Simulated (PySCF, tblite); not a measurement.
# C₄H₆BCl₂Ga: geometry, infrared bands and NMR shifts

What infrared bands and NMR shifts should C₄H₆BCl₂Ga (`C#C/C=C/[BH-]1[Cl+][GaH2-][Cl+]1`) show?

Computed with tblite 0.8.0 and PySCF 2.14.0, with density-fitted response routines of our own, on a single molecule in the gas phase. Atoms count from 0, in the outputs and in this text.

### 1 The molecule as given

14 atoms, charge 0, multiplicity 1; geometry from: force field or distance geometry start.

Bonds of the start (Å): C0–C1 1.23, C1–C2 1.43, C2–C3 1.34, C3–B4 1.55, B4–Cl5 1.83, Cl5–Ga6 2.22, Ga6–Cl7 2.20, Cl7–B4 1.84, C0–H8 1.06, C2–H9 1.09, C3–H10 1.10, B4–H11 1.21, Ga6–H12 1.60, Ga6–H13 1.58.

### 2 Relaxing the molecule with GFN2-xTB

Job settings and geometry (Å):

```
{"job": {"kind": "relax", "xc": "GFN2-xTB", "basis": "xTB"}, "charge": 0, "multiplicity": 1}
C      4.010300     0.488100    -1.228600
C      2.890300     0.594300    -0.732900
C      1.603700     0.686700    -0.115800
C      0.632600    -0.106900    -0.576400
B     -0.814700    -0.139400    -0.026100
Cl    -1.100300     0.284600     1.726600
Ga    -3.221800     0.568800     1.143500
Cl    -1.908100     1.277600    -0.469600
H      4.969700     0.390400    -1.665900
H      1.368000     1.387200     0.681500
H      0.881700    -0.818000    -1.380900
H     -1.367800    -1.187100    -0.263800
H     -3.988700    -0.810300     0.874300
H     -3.955700     1.663600     2.012000
```

The run is started by

```bash
OMP_NUM_THREADS=1 python probes_run.py task.json out
```

One launch serves the whole session: the jobs run in the order shown.

What it wrote:

```text
step      E/eV     max force
  0    -629.81244    2.986
  1    -629.98083    5.761
  2    -630.29479    0.909
  3    -630.35227    0.550
  4    -630.38382    0.438
  5    -630.40142    0.406
  6    -630.42435    0.391
  7    -630.43867    0.336
  8    -630.44771    0.236
  9    -630.45406    0.253
 10    -630.45981    0.266
 11    -630.46351    0.204
 12    -630.46601    0.177
 13    -630.46867    0.156
 14    -630.47186    0.143
 15    -630.47486    0.136
 16    -630.47720    0.099
 17    -630.47925    0.151
 18    -630.48186    0.183
 19    -630.48561    0.180
 20    -630.48999    0.185
 21    -630.49413    0.174
 22    -630.49824    0.189
 23    -630.50404    0.256
 24    -630.51308    0.356
 25    -630.52452    0.359
 26    -630.53501    0.304
 27    -630.54445    0.274
 28    -630.55252    0.246
 29    -630.56051    0.299
 30    -630.57013    0.322
 31    -630.58176    0.304
 32    -630.59163    0.335
 33    -630.59798    0.410
 34    -630.60822    0.241
 35    -630.61332    0.157
 36    -630.61867    0.192
 37    -630.62343    0.254
 38    -630.62999    0.224
 39    -630.63510    0.149
 40    -630.63780    0.153
 41    -630.64044    0.242
 42    -630.64300    0.197
 43    -630.64635    0.090
 44    -630.64743    0.085
 45    -630.64938    0.125
 46    -630.65141    0.140
 47    -630.65397    0.125
 48    -630.65621    0.128
 49    -630.65849    0.136
 50    -630.66159    0.193
 51    -630.66596    0.209
 52    -630.67020    0.168
 53    -630.67304    0.157
 54    -630.67644    0.119
 55    -630.67936    0.192
 56    -630.68170    0.183
 57    -630.68483    0.160
 58    -630.68683    0.118
 59    -630.68752    0.172
 60    -630.68857    0.172
 61    -630.68945    0.231
 62    -630.69200    0.120
 63    -630.69269    0.091
 64    -630.69361    0.074
 65    -630.69456    0.132
 66    -630.69534    0.103
 67    -630.69583    0.053
 68    -630.69617    0.045
 69    -630.69653    0.046
 70    -630.69702    0.051
 71    -630.69757    0.054
 72    -630.69807    0.057
 73    -630.69853    0.055
 74    -630.69908    0.067
 75    -630.69979    0.064
 76    -630.70056    0.073
 77    -630.70131    0.077
 78    -630.70217    0.110
 79    -630.70337    0.109
 80    -630.70500    0.122
 81    -630.70640    0.160
 82    -630.70822    0.094
 83    -630.70961    0.091
 84    -630.71078    0.070
 85    -630.71141    0.052
 86    -630.71208    0.047
 87    -630.71256    0.054
 88    -630.71311    0.060
 89    -630.71360    0.047
 90    -630.71398    0.052
 91    -630.71430    0.057
 92    -630.71469    0.054
 93    -630.71516    0.046
 94    -630.71560    0.048
 95    -630.71591    0.049
 96    -630.71617    0.049
 97    -630.71649    0.046
 98    -630.71727    0.056
 99    -630.71793    0.065
100    -630.71875    0.112
101    -630.71960    0.128
102    -630.72073    0.115
103    -630.72231    0.099
104    -630.72469    0.112
105    -630.72771    0.148
106    -630.73043    0.127
107    -630.73017    0.259
108    -630.73304    0.086
109    -630.73363    0.075
110    -630.73452    0.077
111    -630.73547    0.081
112    -630.73645    0.078
113    -630.73752    0.065
114    -630.73844    0.066
115    -630.73950    0.070
116    -630.74057    0.104
117    -630.74186    0.156
118    -630.74304    0.175
119    -630.74463    0.168
120    -630.74647    0.096
121    -630.74891    0.094
122    -630.75049    0.341
123    -630.75218    0.253
124    -630.75399    0.096
125    -630.75580    0.124
126    -630.75709    0.080
127    -630.75809    0.094
128    -630.75875    0.047
129    -630.75930    0.064
130    -630.75965    0.043
131    -630.75992    0.040
132    -630.76013    0.036
133    -630.76030    0.026
134    -630.76042    0.031
135    -630.76051    0.020
136    -630.76057    0.016
137    -630.76060    0.013
138    -630.76063    0.018
139    -630.76066    0.017
140    -630.76070    0.018
141    -630.76075    0.020
142    -630.76079    0.023
143    -630.76083    0.020
144    -630.76086    0.013
145    -630.76090    0.014
146    -630.76094    0.019
147    -630.76098    0.023
148    -630.76102    0.020
149    -630.76105    0.011
150    -630.76106    0.006
```

The steps of the relaxation: (not every step is listed)

```csv
step,energy from step 0 (eV),largest force (eV/Å)
0,0.0000,2.9858
1,-0.1684,5.7605
2,-0.4823,0.9093
3,-0.5398,0.5504
4,-0.5714,0.4381
5,-0.5890,0.4061
6,-0.6119,0.3912
7,-0.6262,0.3361
8,-0.6353,0.2356
21,-0.6817,0.1739
34,-0.7958,0.2408
47,-0.8415,0.1250
60,-0.8761,0.1725
73,-0.8861,0.0547
86,-0.8996,0.0467
99,-0.9055,0.0646
112,-0.9240,0.0784
125,-0.9434,0.1240
138,-0.9482,0.0182
145,-0.9485,0.0136
146,-0.9485,0.0190
147,-0.9485,0.0229
148,-0.9486,0.0204
149,-0.9486,0.0106
150,-0.9486,0.0062
```

Close pairs (by a distance rule), those that changed most:

```csv
bond,before (Å),after (Å),change (Å)
B4–Cl5,1.826,1.917,+0.091
B4–Cl7,1.844,1.916,+0.072
Ga6–Cl7,2.198,2.262,+0.064
Ga6–H12,1.601,1.551,-0.050
Cl5–Ga6,2.218,2.261,+0.043
B4–H11,1.208,1.175,-0.033
C3–B4,1.549,1.578,+0.029
C0–C1,1.229,1.202,-0.028
```

The final coordinates are the input of the step that follows.

### 3 Vibrational analysis with GFN2-xTB

Job settings and geometry (Å):

```
{"job": {"kind": "ir", "xc": "GFN2-xTB", "basis": "xTB"}, "charge": 0, "multiplicity": 1}
C      3.506080     1.305006    -0.728271
C      2.376565     0.953280    -0.517173
C      1.052220     0.554862    -0.258726
C      0.504259    -0.583794    -0.695585
B     -0.984145    -1.008023    -0.387237
Cl    -1.267945    -0.981254     1.508455
Ga    -2.379855     0.972057     1.262706
Cl    -2.168467     0.402568    -0.915879
H      4.492779     1.607623    -0.916202
H      0.471583     1.258994     0.345505
H      1.127943    -1.240245    -1.290015
H     -1.376719    -2.026781    -0.822725
H     -3.847637     0.864757     1.751495
H     -1.507338     2.200501     1.641485
```

What it wrote:

```text
mode    cm-1     km/mol
  1      55.5      0.16
  2      72.6      0.03
  3      83.7      0.08
  4     122.1      0.16
  5     164.4      6.17
  6     202.5     11.25
  7     231.3     20.76
  8     240.2      5.12
  9     317.8     23.59
 10     335.4      1.77
 11     346.9      1.10
 12     379.2      1.95
 13     409.3     77.42
 14     451.7      0.20
 15     498.7     24.00
 16     520.7    344.14
 17     599.2      5.12
 18     632.8      2.79
 19     660.2     19.86
 20     703.5    375.36
 21     769.1     10.53
 22     891.9      2.31
 23     951.3     86.63
 24     987.7     52.94
 25    1055.9      0.42
 26    1062.6    156.54
 27    1211.0      7.61
 28    1279.8      0.80
 29    1634.2     15.64
 30    1689.9    356.84
 31    1712.2    268.33
 32    2246.9      1.18
 33    2604.0     66.68
 34    2894.3     87.44
 35    3054.9     25.62
 36    3395.4      4.30
```

The strongest bands and the atoms that carry them (share of the mass-weighted mode):

| cm⁻¹ | km/mol | atoms |
| --- | --- | --- |
| 409 | 77.4 | H12 49 %, H13 41 % |
| 521 | 344.1 | H12 40 %, H13 40 % |
| 704 | 375.4 | H13 54 %, H12 45 % |
| 951 | 86.6 | H11 82 % |
| 1063 | 156.5 | H11 52 %, B4 33 %, C3 11 % |
| 1690 | 356.8 | H13 98 % |
| 1712 | 268.3 | H12 98 % |
| 2894 | 87.4 | H9 93 % |

### 4 Shielding tensors: PBE0/pcSseg-1

Same as in step 3 but for these lines:

```diff
@@ -1,2 +1,2 @@
-{"job": {"kind": "ir", "xc": "GFN2-xTB", "basis": "xTB"}, "charge": 0, "multiplicity": 1}
+{"job": {"kind": "nmr", "xc": "PBE0", "basis": "pcSseg-1"}, "charge": 0, "multiplicity": 1}
 C      3.506080     1.305006    -0.728271
```

Level: GIAO PBE0/pcSseg-1 NMR shielding, non-relativistic, gas phase.

What it wrote:

```text
coarse grid: 60784 points
cycle   1  E = -3024.9686876089  dE =  5.608e-01  |g| = 1.023e+00  |ddm| = 3.872e+00
cycle   2  E = -3024.9299359639  dE =  3.875e-02  |g| = 1.171e+00  |ddm| = 1.373e+00
cycle   3  E = -3025.0697690787  dE = -1.398e-01  |g| = 9.266e-02  |ddm| = 7.742e-01
cycle   4  E = -3025.0704645699  dE = -6.955e-04  |g| = 4.880e-02  |ddm| = 1.133e-01
cycle   5  E = -3025.0710915254  dE = -6.270e-04  |g| = 1.586e-02  |ddm| = 5.942e-02
cycle   6  E = -3025.0711577412  dE = -6.622e-05  |g| = 2.573e-03  |ddm| = 1.543e-02
cycle   7  E = -3025.0711584272  dE = -6.859e-07  |g| = 2.104e-03  |ddm| = 3.920e-03
final grid: 125056 points
cycle   8  E = -3025.0711435035  dE =  4.304e-06  |g| = 4.660e-03  |ddm| = 6.186e-03
cycle   9  E = -3025.0711213256  dE =  2.218e-05  |g| = 1.047e-02  |ddm| = 1.132e-02
cycle  10  E = -3025.0711489482  dE = -2.762e-05  |g| = 2.748e-04  |ddm| = 7.762e-03
cycle  11  E = -3025.0711489690  dE = -2.074e-08  |g| = 3.796e-05  |ddm| = 2.832e-04
cycle  12  E = -3025.0711489693  dE = -3.633e-10  |g| = 5.340e-06  |ddm| = 4.669e-05
converged SCF energy = -3025.0711489693

GIAO shielding tensors (ppm)
atom      isotropic    diamagn.    paramagn.     s11        s22        s33       span
  0 C       91.717     257.659    -165.942     41.020     46.087    188.044    147.024
  1 C       99.166     247.862    -148.696     -3.087     -0.381    300.965    304.052
  2 C       51.601     261.736    -210.135    -67.771     63.165    159.409    227.180
  3 C       26.687     253.893    -227.206   -105.687     21.167    164.581    270.268
  4 B       98.765     186.229     -87.464     90.774    101.915    103.607     12.833
  5 Cl     884.310    1148.605    -264.295    710.176    893.426   1049.327    339.151
  6 Ga    1423.565    2636.725   -1213.160   1233.109   1330.857   1706.729    473.620
  7 Cl     885.638    1148.395    -262.757    710.494    896.486   1049.932    339.437
  8 H       28.524      33.574      -5.050     24.875     25.109     35.588     10.714
  9 H       24.597      30.791      -6.194     20.638     21.692     31.461     10.824
 10 H       24.232      30.908      -6.675     21.288     23.964     27.446      6.158
 11 H       27.532      28.228      -0.696     24.536     25.856     32.204      7.668
 12 H       26.272      27.015      -0.742     20.044     20.733     38.039     17.995
 13 H       25.977      27.233      -1.255     19.491     21.666     36.776     17.285
```

Run time: 80 s. Hardware: 1 thread of Arm Neoverse N1, shared host; peak memory 1 GiB.

Shifts follow as δ = σ(reference) − σ, with reference shieldings (ppm) from runs at the same level and on the same kind of geometry: 1H TMS 31.72, 13C TMS 186.9, 11B BF3·OEt2 100.1, 35Cl HCl 950. The references are single molecules in the gas phase. Atoms listed in one row are averaged.

```
   atoms                                                  environment  σ (ppm)  δ (ppm)
      C3                                                    alkene CH     26.7    160.2
      C2                                                    alkene CH     51.6    135.3
      C0                                       terminal alkyne carbon     91.7     95.2
      C1                                                alkyne carbon     99.2     87.8
     H10                                     hydrogen on an alkene CH    24.23     7.48
      H9                                     hydrogen on an alkene CH    24.60     7.12
     H13        hydrogen on a Ga bonded to 2 Cl, in a 4-membered ring    25.98     5.74
     H12        hydrogen on a Ga bonded to 2 Cl, in a 4-membered ring    26.27     5.44
     H11  hydrogen on a boron bonded to C, 2 Cl, in a 4-membered ring    27.53     4.18
      H8                         hydrogen on a terminal alkyne carbon    28.52     3.19
      B4             boron bonded to C, 2 Cl, H, in a 4-membered ring     98.8      1.3
Cl5, Cl7               chlorine bonded to B, Ga, in a 4-membered ring      885       65
     Ga6                 Ga bonded to 2 Cl, 2 H, in a 4-membered ring     1424        –
```

Charges from the same density, by scheme (e):

| atoms | Mulliken | IAO | Hirshfeld | ESP fit |
| --- | --- | --- | --- | --- |
| C0 | -0.37 | -0.23 | -0.11 | -0.50 |
| C1 | 0.30 | -0.02 | -0.04 | 0.21 |
| C2 | -0.18 | -0.13 | -0.04 | -0.47 |
| C3 | -0.28 | -0.25 | -0.12 | 0.20 |
| B4 | 0.20 | -0.07 | 0.05 | -0.13 |
| Cl5, Cl7 | -0.22 | -0.02 | 0.03 | -0.08 |
| Ga6 | 0.49 | 0.46 | 0.34 | 0.62 |

Mayer bond orders: C0–C1 2.34, C1–C2 1.20, C2–C3 1.82, C3–B4 0.97, B4–Cl5 0.67, Cl5–Ga6 0.51, Ga6–Cl7 0.51, Cl7–B4 0.67.

Orbitals, density, ELF and potential are computed afterwards from the orbital file.

Frontier orbitals at PBE0/pcSseg-1, with the share of their density that lies nearest to each atom:

```
orbital  energy (eV)                                         lies on
   HOMO        -7.14  C0, C3 about 27 % each; C1, C2 about 15 % each
   LUMO        -1.61        C2, C3 about 19 % each; C0 12 %; B4 11 %
```

ELF in a plane through or near 12 of the atoms.

Ten even steps from ' ' (0.00) to '@' (1.00):
```
                                                        
                                                        
                                ..::                    
                              %%@@@@##..                
                            --@@@@@@@@--                
            ..::::..        ..@@@@@@@@--::++##--        
      ..**++==++**++..  **##  ##@@##....**@@@@@@..      
      %%@@@@%%**%%##----@@@@==  ==::++**++@@@@@@==      
      %%@@@@##--%%--##**@@@@**  ..::****==@@@@@@--      
      ++@@@@**--++**%%::--**      ......++@@@@@@..      
        ..==**####****==##++::..........  ::==::        
          ..==++==..  ++::::@@..::::                    
            ..::    --%%::--%%%%::::                    
                  ..@@@@@@++++==%%%%                    
                  ::@@@@@@..--@@@@@@**                  
                    ##%%++  --@@@@@@%%                  
                            ..@@@@@@--                  
                                ..                      
                                                        
                                                        
```
The map spans 14.6 Å across and 10.2 Å up, centred on the molecule. Atoms in the plane (x, y in Å): C0 (-3.7, 0.7), C1 (-2.5, 0.4), C2 (-1.1, 0.1), C3 (-0.6, -1.1), B4 (1.0, -1.4), Ga6 (2.6, 1.1), H8 (-4.7, 0.9), H9 (-0.5, 1.0), H10 (-1.3, -1.9), H11 (1.3, -2.5), H12 (4.1, 1.2), H13 (1.7, 2.4).

On the surface of density 0.002 e/bohr³ the electrostatic potential runs from -0.76 V near C0 to 1.82 V near Ga6.

### 5 Summary of results

```
                                                                quantity                                   value
                               strongest single infrared mode (GFN2-xTB)                    704 cm⁻¹, 375 km/mol
                                            zero-point energy (GFN2-xTB)                           49.3 kcal/mol
                                  13C shifts against TMS (PBE0/pcSseg-1)            160.2, 135.3, 95.2, 87.8 ppm
                                   1H shifts against TMS (PBE0/pcSseg-1)  7.48, 7.12, 5.74, 5.44, 4.18, 3.19 ppm
                             11B shifts against BF3·OEt2 (PBE0/pcSseg-1)                                 1.3 ppm
35Cl shifts against HCl (PBE0/pcSseg-1, means over atoms taken as alike)                                  65 ppm
                                        shieldings of Ga (PBE0/pcSseg-1)                          Ga6 1423.6 ppm
                                   surface potential, least and greatest                      -0.76 V and 1.82 V
```

**Reading.** Over 150 steps the energy fell by 0.949 eV; of the close pairs, B4–Cl5 changed most, 1.826 to 1.917 Å. No mode is imaginary among the 36: a minimum at this level. The strongest single mode, at 704 cm⁻¹, moves mainly H13 and H12. GFN2-xTB is a fitted tight-binding method: band positions and strengths are rough. Its intensities can rank the bands wrongly. At PBE0/pcSseg-1: The widest tensor belongs to Ga6: span 474 ppm, with a paramagnetic part of -1213 ppm. At PBE0/pcSseg-1, counted by nearest atom on the grid, the HOMO lies on C0, C3 about 27 % each; C1, C2 about 15 % each, the LUMO on C2, C3 about 19 % each; C0 12 %. Spin-orbit coupling is left out, which matters for shieldings and couplings at and beside the heavy atoms.
